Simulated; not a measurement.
**Be3S: a trial structure relaxed**

Where does Be3S go from the start given, anti-BiF3 (D0_3) type (Fm-3m, No. 225)?

Computed with an electronic-structure code (DFT PBE, scalar-relativistic, plane waves, PAW, unless a step's input says otherwise).

**1. Starting point**

The structure is cubic, space group Fm-3m (No. 225). The conventional cell has a = 5.849 Å, b = 5.849 Å, c = 5.849 Å, α = 90.00°, β = 90.00°, γ = 90.00°. Be (site symmetry m-3m) has 8 Be at 2.53 Å as nearest neighbours. Be (site symmetry -43m) is surrounded by 4 Be at 2.53 Å and 4 S at 2.53 Å. S (site symmetry m-3m) is surrounded by 8 Be at 2.53 Å.

Structure file:

```xyz
4
Lattice="0.0000 2.9246 2.9246 2.9246 0.0000 2.9246 2.9246 2.9246 0.0000" Properties=species:S:1:pos:R:3 pbc="T T T"
Be    2.9246    2.9246    2.9246
Be    1.4623    1.4623    1.4623
Be    4.3869    4.3869    4.3869
S     0.0000    0.0000    0.0000
```

**2. A first look at the start**

The input, input.yaml:

```yaml
crystal:
  lattice:
    - [0.0, 2.9246048612, 2.9246048612]
    - [2.9246048612, 0.0, 2.9246048612]
    - [2.9246048612, 2.9246048612, 0.0]
  atoms:
    - { symbol: Be, position: [0.5, 0.5, 0.5] }
    - { symbol: Be, position: [0.25, 0.25, 0.25] }
    - { symbol: Be, position: [0.75, 0.75, 0.75] }
    - { symbol: S, position: [0.0, 0.0, 0.0] }
basis:
  ecutwfc: 420
kpoints:
  mp_grid: { grid: [6, 6, 6] }
hamiltonian:
  xc: pbe
scf:
  occupations: { method: gaussian, width: 0.1 }
  lower_state_search: "off"
output:
  forces: true
  stress: true
  eigenvalues: true
```

On the command line:

```sh
$ dft run input.yaml --threads 1 --pin off --max-ram 2560MiB --backend cpu --events-out ev --progress --plain --runs-dir out
```

Log (excerpt; [...] marks lines left out):

```text
Warning: RAYON_NUM_THREADS=1 ignored (pool sized by the plan → 1); use --threads N
[...]
Pseudopotentials: kind: paw
Pseudopotential: Be, paw, valence charge 2, recommended cutoff 420 eV (normal), Be.paw
Pseudopotential: S, paw, valence charge 6, recommended cutoff 420 eV (normal), S.paw
Functional definition: PBE
[...]
Crystal: 4 atoms, lattice volume = 50.030 Å³
Basis set: ecut = 420 eV, 941 PW (Γ), exchange–correlation on 60×60×60 points (8 copies of the dense FFT grid, shifted against one another)
Bands: 10, of which v1, the nominal top of the filled ones, is band 6 counted from 1 (5 counted from 0)
Symmetry: 48 space group operations
Space group: Fm-3m (ITA 225), of the structure as read, at distance tolerance 3.7e-5 Å
[...]
SCF converged after 6 iterations
Free energy (F): -1176.783534 eV
[...]
E sigma→0 (E₀):  -1176.775530 eV
Entropy (-TS):   -0.016009 eV (-4.002 meV/atom)
Fermi energy:    7.046224 eV
[...]
--- Forces (eV/Å), atoms counted from 1 ---
  atom   1  Be     0.00000000    -0.00000000    -0.00000000
  atom   2  Be     0.00000000    -0.00000000    -0.00000000
  atom   3  Be     0.00000000     0.00000000     0.00000000
  atom   4  S     -0.00000000     0.00000000    -0.00000000
[...]
--- Stress (GPa, compression-positive) ---
       -8.804800       0.000000       0.000000
        0.000000      -8.804800       0.000000
       -0.000000      -0.000000      -8.804800
  P = ⅓ Tr σ = -8.8048 GPa (-88.048 kbar)
--- Band table (eV; the first three rows and the last of 16) ---
  k-point 0: bands = ["-8.0942", "3.0573", "3.1018", "3.1018", "3.1018", "7.0452", "7.0452", "7.0452", "9.2906", "9.2906"]
[...]
```

Run time: 1.3 s. Hardware: 1 thread of Arm Neoverse V1, shared host; peak memory 0.27 GiB.

From the probe: pressure -8.8 GPa, largest force 0.00 eV/Å, gap on this mesh none (metal). Stress or forces are large, so a loose relaxation on a coarse mesh comes first.

**3. A loose first relaxation**

input.yaml, as its differences from that of step 2:

```diff
@@ -23 +23,6 @@
   eigenvalues: true
+relax:
+  adjacent_minimum: "off"
+  f_tol: 0.04
+  max_steps: 70
+  cell: { stress_tol: 0.4 }
```

On the command line:

```sh
$ dft run input.yaml --threads 1 --pin off --max-ram 2560MiB --backend cpu --events-out ev --progress --plain --runs-dir out
```

Log:

```text
Warning: RAYON_NUM_THREADS=1 ignored (pool sized by the plan → 1); use --threads N
Engine: dft, aarch64-unknown-linux-gnu
Pseudopotentials: kind: paw
Pseudopotential: Be, paw, valence charge 2, recommended cutoff 420 eV (normal), Be.paw
Pseudopotential: S, paw, valence charge 6, recommended cutoff 420 eV (normal), S.paw
Functional definition: PBE
  parameter kappa = 0.804
  parameter beta = 0.06672455060314922
  exchange = pbe_x(kappa = kappa, mu = beta*pi^2/3)
  correlation = pbe_c(beta = beta)
Crystal: 4 atoms, lattice volume = 50.030 Å³
Basis set: ecut = 420 eV, 941 PW (Γ), exchange–correlation on 60×60×60 points (8 copies of the dense FFT grid, shifted against one another)
Bands: 10, of which v1, the nominal top of the filled ones, is band 6 counted from 1 (5 counted from 0)
Symmetry: 48 space group operations
Space group: Fm-3m (ITA 225), of the structure as read, at distance tolerance 3.7e-5 Å
k-points: 16 of 216
Non-local potential: Be, projectors of the file, l = 0: 2, l = 1: 2, l = 2: 1
Non-local potential: S, projectors of the file, l = 0: 2, l = 1: 2, l = 2: 2
PAW form: soft (Blöchl's): semilocal exchange-correlation on the pseudo side does not see the compensation charge
PAW one-centre angular grid: Be, 110 points (default); XC on 64 Gauss nodes
PAW one-centre angular grid: S, 110 points (default); XC on 64 Gauss nodes
Initial density: superposition of atomic densities (neutral atoms: chi_scale 0, normalization atom), corrected by the library's trained network
Initial wavefunctions: pseudopotential atomic-orbital guess
Functional: x = pbe(κ = 0.804, μ = 0.2195149727645171), c = pbe(β = 0.06672455060314922)
SCF iter   1: F=—  HF=-1176.784915 eV  |F-HF|=—  |Δ(HF+E_count)|=         —  Δρ=2.30e-3  dr2=4.40e-3  ethr=1.77e-3  ⟨swp⟩=5.8  Hψ=1096  notcnv=0
preconditioner: auto → Kerker (q_TF=auto, 2.151 Å⁻¹)  [metal: Δε(μ)=0.126 eV  Ē_g=8.222 eV  σ=0.100 eV  W_gap=0.48  n_scr=14 (ndim 8)  ℏωp=18.2 eV  f_vac=0.000  D(μ)=3.14/eV (n_scr^D=26)]
SCF iter   2: F=—  HF=-1176.783707 eV  |F-HF|=—  |Δ(HF+E_count)|=   1.21e-3  Δρ=1.32e-3  dr2=1.23e-3  ethr=3.67e-5  ⟨swp⟩=1.2  Hψ=291  notcnv=0
SCF iter   3: F=—  HF=-1176.783521 eV  |F-HF|=—  |Δ(HF+E_count)|=   1.86e-4  Δρ=2.01e-4  dr2=2.18e-5  ethr=1.03e-5  ⟨swp⟩=2.0  Hψ=188  notcnv=0
SCF iter   4: F=—  HF=-1176.783534 eV  |F-HF|=—  |Δ(HF+E_count)|=   1.37e-5  Δρ=3.36e-5  dr2=5.25e-7  ethr=1.82e-7  ⟨swp⟩=1.9  Hψ=215  notcnv=0
iter 5 did not close the SCF: its close was put off for the readings that it lacked (scf_convergence_deferred on its scf_iter line)
SCF iter   5: F=-1176.783534 eV  HF=-1176.783534 eV  |F-HF|=7.82e-9  |Δ(HF+E_count)|=   5.43e-8  Δρ=4.64e-6  dr2=1.54e-8  ethr=4.37e-9  ⟨swp⟩=1.5  Hψ=193  notcnv=0
SCF iter   6: F=-1176.783534 eV  HF=-1176.783534 eV  |F-HF|=1.06e-10  |Δ(HF+E_count)|=   4.27e-9  Δρ=7.09e-7  dr2=2.66e-10  ethr=1.29e-10  ⟨swp⟩=2.2  Hψ=531  notcnv=0
SCF 1 converged in 6 iterations: F = -1176.783534 eV  dr2 = 2.66e-10
relax step   1: F+E_penalty+E_count = -1176.78353440 eV  Δ(F+E_penalty+E_count) = +0.000e0 eV  max|allowed force component| = 3.527e-17 eV/Å  Δτ_max = 0.0000 Å  P = -8.805 GPa  Ω = 50.030 Å³  (6 SCF iters, dr2 threshold 1.00e-7 eV, accepted)
Crystal: 4 atoms, lattice volume = 43.624 Å³
Basis set: ecut = 420 eV, 869 PW (Γ), exchange–correlation on 60×60×60 points (8 copies of the dense FFT grid, shifted against one another)
Initial density: handed on by an earlier stage of this run
Initial wavefunctions: those handed on with the density
iter 1 solved again at ethr=6.06e-4 eV; its pass at ethr=3.10e-3 eV (dr2=7.27e-2 eV) is discarded
SCF iter   1: F=—  HF=-1177.018592 eV  |F-HF|=—  |Δ(HF+E_count)|=         —  Δρ=8.79e-3  dr2=7.16e-2  ethr=6.06e-4  ⟨swp⟩=1.0  Hψ=1272  notcnv=0
preconditioner: auto → none  [insulator: Δε(μ)=0.157 eV  Ē_g=8.851 eV  σ=0.100 eV  W_gap=0.65  n_scr=8 (ndim 8)  ℏωp=19.5 eV  f_vac=0.000  D(μ)=1.95/eV (n_scr^D=14)  ε∞_Penn≈5.8]
SCF iter   2: F=—  HF=-1176.997236 eV  |F-HF|=—  |Δ(HF+E_count)|=   2.14e-2  Δρ=3.68e-3  dr2=8.91e-3  ethr=5.97e-4  ⟨swp⟩=2.1  Hψ=305  notcnv=0
SCF iter   3: F=—  HF=-1176.994298 eV  |F-HF|=—  |Δ(HF+E_count)|=   2.94e-3  Δρ=9.09e-4  dr2=2.38e-4  ethr=7.43e-5  ⟨swp⟩=2.4  Hψ=294  notcnv=0
SCF iter   4: F=—  HF=-1176.994078 eV  |F-HF|=—  |Δ(HF+E_count)|=   2.20e-4  Δρ=4.89e-5  dr2=9.07e-7  ethr=1.98e-6  ⟨swp⟩=2.3  Hψ=259  notcnv=0
SCF iter   5: F=-1176.994077 eV  HF=-1176.994077 eV  |F-HF|=2.40e-8  |Δ(HF+E_count)|=   5.64e-7  Δρ=9.02e-6  dr2=3.30e-8  ethr=3.33e-9  ⟨swp⟩=5.3  Hψ=842  notcnv=0
SCF 2 converged in 5 iterations: F = -1176.994077 eV  dr2 = 3.30e-8
relax step   2: F+E_penalty+E_count = -1176.99407738 eV  Δ(F+E_penalty+E_count) = -2.105e-1 eV  max|allowed force component| = 1.874e-16 eV/Å  Δτ_max = 0.0000 Å  P = -0.840 GPa  Ω = 43.624 Å³  energy of the carried Pulay correction = +9.090e-4 eV  (5 SCF iters, dr2 threshold 4.00e-7 eV, accepted)
Crystal: 4 atoms, lattice volume = 43.043 Å³
iter 1 solved again at ethr=5.74e-6 eV; its pass at ethr=3.10e-3 eV (dr2=6.89e-4 eV) is discarded
SCF iter   1: F=—  HF=-1176.995596 eV  |F-HF|=—  |Δ(HF+E_count)|=         —  Δρ=8.81e-4  dr2=6.72e-4  ethr=5.74e-6  ⟨swp⟩=1.0  Hψ=1082  notcnv=0
preconditioner: auto → none  [insulator: Δε(μ)=0.140 eV  Ē_g=8.978 eV  σ=0.100 eV  W_gap=0.61  n_scr=8 (ndim 8)  ℏωp=19.6 eV  f_vac=0.000  D(μ)=2.04/eV (n_scr^D=14)  ε∞_Penn≈5.8]
SCF iter   2: F=—  HF=-1176.995390 eV  |F-HF|=—  |Δ(HF+E_count)|=   2.07e-4  Δρ=3.45e-4  dr2=7.61e-5  ethr=5.60e-6  ⟨swp⟩=2.1  Hψ=248  notcnv=0
SCF iter   3: F=—  HF=-1176.995369 eV  |F-HF|=—  |Δ(HF+E_count)|=   2.02e-5  Δρ=9.09e-5  dr2=2.24e-6  ethr=6.34e-7  ⟨swp⟩=2.5  Hψ=251  notcnv=0
SCF iter   4: F=-1176.995367 eV  HF=-1176.995367 eV  |F-HF|=1.21e-8  |Δ(HF+E_count)|=   2.45e-6  Δρ=6.70e-6  dr2=1.27e-8  ethr=3.33e-9  ⟨swp⟩=5.0  Hψ=815  notcnv=0
SCF 3 converged in 4 iterations: F = -1176.995367 eV  dr2 = 1.27e-8
relax step   3: F+E_penalty+E_count = -1176.99536693 eV  Δ(F+E_penalty+E_count) = -1.290e-3 eV  max|allowed force component| = 9.368e-17 eV/Å  Δτ_max = 0.0000 Å  P = +0.190 GPa  Ω = 43.043 Å³  energy of the carried Pulay correction = +9.977e-4 eV  (4 SCF iters, dr2 threshold 4.00e-7 eV, accepted)
Basis set: ecut = 420 eV, 869 PW (Γ), exchange–correlation on 54×54×54 points (8 copies of the dense FFT grid, shifted against one another)
Initial wavefunctions: pseudopotential atomic-orbital guess (no wavefunctions were taken with the density)
iter 1 solved again at ethr=1.59e-8 eV; its pass at ethr=3.10e-3 eV (dr2=1.91e-6 eV) is discarded
SCF iter   1: F=—  HF=-1176.994799 eV  |F-HF|=—  |Δ(HF+E_count)|=         —  Δρ=5.94e-5  dr2=1.47e-7  ethr=1.59e-8  ⟨swp⟩=3.1  Hψ=1526  notcnv=0
preconditioner: auto → none  [insulator: Δε(μ)=0.139 eV  Ē_g=8.984 eV  σ=0.100 eV  W_gap=0.61  n_scr=8 (ndim 8)  ℏωp=19.6 eV  f_vac=0.000  D(μ)=2.06/eV (n_scr^D=14)  ε∞_Penn≈5.8]
SCF iter   2: F=—  HF=-1176.994749 eV  |F-HF|=—  |Δ(HF+E_count)|=   5.02e-5  Δρ=3.01e-5  dr2=3.81e-8  ethr=1.22e-9  ⟨swp⟩=2.2  Hψ=254  notcnv=0
SCF iter   3: F=-1176.994749 eV  HF=-1176.994749 eV  |F-HF|=5.17e-10  |Δ(HF+E_count)|=   3.58e-7  Δρ=1.07e-6  dr2=8.33e-10  ethr=2.13e-11  ⟨swp⟩=3.0  Hψ=648  notcnv=0
SCF 4 converged in 3 iterations: F = -1176.994749 eV  dr2 = 8.33e-10
relax step   4: F+E_penalty+E_count = -1176.99474921 eV  Δ(F+E_penalty+E_count) = +6.177e-4 eV  max|allowed force component| = 5.204e-17 eV/Å  Δτ_max = 0.0000 Å  P = +0.174 GPa  Ω = 43.043 Å³  stress off target by 1.74e-1 GPa  SCF on the basis re-selected at this cell (its energy is not comparable with the rows above)  (3 SCF iters)
basis re-selected at this cell: Δ(F+E_penalty+E_count) = +6.177e-4 eV, ΔP = -0.017 GPa vs the last step (what re-selecting the basis moved, of the pressure what is left beyond the Pulay correction that the steps carried, after the strain that the cell walked since its last selection, with what the two solves' SCF thresholds leave and, on support functions, any second-order correction that the steps lacked; it is no measure of the basis error at this ecutwfc). The dense FFT grid was sized anew with the basis: this SCF ran on 27×27×27 points, the steps before it on 30×30×30, so part of this shift can come from that change (see relax.cell in the input reference). This SCF's stress stands 1.74e-1 GPa from its target on what of the cell is left free (relax.cell.stress_tol is 4.00e-1 GPa) and its largest allowed force component is 5.20e-17 eV/Å (relax.f_tol is 4.00e-2 eV/Å): within both
SCF converged after 3 iterations
Free energy (F): -1176.994749 eV
Harris-Foulkes:  -1176.994749 eV  (|F-HF|=5.17e-10)
Internal energy: -1176.984464 eV  (E = F + TS)
E sigma→0 (E₀):  -1176.989607 eV
Entropy (-TS):   -0.010285 eV (-2.571 meV/atom)
Fermi energy:    8.534336 eV
--- Per-component energies (eV) ---
  E_band       = 27.060612
  E_kinetic    = 161.809494
  E_local      = -84.683855  (includes V_loc(G=0)·N_el)
  E_nonlocal   = 43.712355
  E_hartree    = 31.024300
  E_xc         = -153.908188
  E_vxc        = -146.781630  (∫ρ·V_xc dr)
  E_paw        = -778.567317  (= ΣΔE_a)
  E_vpaw       = -9.044366  (= ΣTr[D̂ρ^β])
  E_aug_tail   = 0.000000  (compensation charges beyond the density's cutoff)
  E_ewald      = -396.371254
  E_smearing   = -0.010285  (= −TS)
  E_closure    = -0.000000  (closes the sum)
  Σ components = -1176.994749   (vs F -1176.994749, Δ=0.00e0)
--- Forces (eV/Å), atoms counted from 1 ---
  atom   1  Be     0.00000000    -0.00000000     0.00000000
  atom   2  Be    -0.00000000    -0.00000000     0.00000000
  atom   3  Be     0.00000000     0.00000000    -0.00000000
  atom   4  S     -0.00000000     0.00000000    -0.00000000
  max |Σ_I F_I| component: 2.78e-17 eV/Å
--- Stress (GPa, compression-positive) ---
        0.173684      -0.000000      -0.000000
       -0.000000       0.173684      -0.000000
       -0.000000      -0.000000       0.173684
  P = ⅓ Tr σ = 0.1737 GPa (1.737 kbar)
--- Band table (eV; the first three rows and the last of 16) ---
  k-point 0: bands = ["-7.4300", "4.3258", "4.3258", "4.3258", "5.1930", "8.2973", "8.2973", "8.2973", "11.0172", "11.0172"]
  k-point 1: bands = ["-7.2294", "2.2683", "4.0821", "4.0821", "6.1894", "8.5656", "8.5656", "8.9197", "10.5306", "10.5306"]
  k-point 2: bands = ["-6.7485", "0.1971", "3.7425", "3.7425", "6.2112", "7.8941", "7.8941", "10.1220", "12.0740", "12.0740"]
  k-point 15: bands = ["-6.0809", "0.3251", "1.2286", "1.3502", "6.3654", "8.7541", "9.6881", "11.5716", "12.6249", "13.6278"]
--- Relaxed structure (3 steps of the walk, 3 accepted, 1 SCFs on fresh bases) ---
  F+E_penalty+E_count = -1176.99474921 eV   max|allowed force component| = 5.204e-17 eV/Å   (the final SCF, on the basis selected at the relaxed cell)
  cell:  # Å, volume = 43.0434 Å³
    - [-1.9107645123358462e-33, 2.7815849073792562, 2.7815849073792562]
    - [2.7815849073792562, -2.5476860164478134e-35, 2.7815849073792562]
    - [2.7815849073792562, 2.7815849073792562, 1.1719355675659856e-33]
  atoms:
    - { symbol: Be, position: [0.5, 0.5, 0.5] }
    - { symbol: Be, position: [0.25, 0.25, 0.25] }
    - { symbol: Be, position: [0.75, 0.75, 0.75] }
    - { symbol: S, position: [4.988681585949218e-34, -7.785704503337729e-34, -3.7419399176834632e-34] }
```

Wall time 3.1 s (1 thread of Arm Neoverse V1, shared host); peak memory 0.28 GiB.

The steps of the relaxation:

```
step  E - E(step 1) (eV/cell)  largest force component (eV/Å)  pressure (GPa)  volume (Å³)
   1                   0.0000                          0.0000           -8.80        50.03
   2                  -0.2105                          0.0000           -0.84        43.62
   3                  -0.2118                          0.0000            0.19        43.04
   4                  -0.2112                          0.0000            0.17        43.04
```

Step 1 is the start. Step 4 repeats the geometry before it on a plane-wave basis chosen anew for that cell, so its energy need not be comparable with the rows above.

Lengths and angles in the start's conventional setting:

|  | before | after | change |
| --- | --- | --- | --- |
| a (Å) | 5.849 | 5.563 | -4.9 % |
| b (Å) | 5.849 | 5.563 | -4.9 % |
| c (Å) | 5.849 | 5.563 | -4.9 % |
| volume (Å³/atom) | 12.51 | 10.76 | -14.0 % |
| shortest distance (Å) | 2.533 | 2.409 | -4.9 % |
| space group (0.01 Å) | Fm-3m | Fm-3m | same |

The run keeps the 48 symmetry operations of the start, so it could not have lowered the symmetry.

(Continued in part 2 of 3.)
